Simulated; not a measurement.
# CHGaP (quartet): from a generated start to a stationary point

Computed with an electronic-structure code, Gaussian basis. Level: UKS PBE0/def2-TZVP.

## (1) The starting structure

4 atoms, charge 0, spin multiplicity 4.

Atoms are counted from 1 here; the program's logs count them from 0.

Bond lengths: C1–Ga2 1.960 Å, C1–H4 1.106 Å, Ga2–P3 2.306 Å. Angles: Ga2–C1–H4 111.5°, C1–Ga2–P3 164.3°.

Coordinates:

```xyz
4
CHGaP
C    -2.33210   -0.22302   -0.00244
Ga   -0.39798    0.09696    0.00067
P     1.89455   -0.15539   -0.00072
H    -2.90015    0.72565    0.00502
```

The start was built by rule and, where that kept it together, relaxed with GFN2-xTB. Sticks and bond lists go by distance. No spin-orbit coupling is included. 

## (2) The run

The input, in.yaml:

```yaml
crystal:
  periodic: [false, false, false]
  atoms:
    - {symbol: C, position_ang: [-2.332098, -0.223021, -0.002438]}
    - {symbol: Ga, position_ang: [-0.397977, 0.096960, 0.000669]}
    - {symbol: P, position_ang: [1.894554, -0.155393, -0.000723]}
    - {symbol: H, position_ang: [-2.900148, 0.725654, 0.005025]}
basis:
  gaussian: {orbitals: def2-TZVP}
magnetization: {spin_polarized: true, initial_magnetization: 3}
hamiltonian: {xc: pbe0}
relax: {f_tol: 0.004, max_steps: 80}
```

Started as:

```console
$ dft run in.yaml --threads 1 --pin off --events-out ev --progress --plain --max-ram 2176MiB
```

Q: Estimate wall time and peak memory on 1 thread of Arm Neoverse V1, shared host.

About 3 min, with a peak of 0.46 GiB.
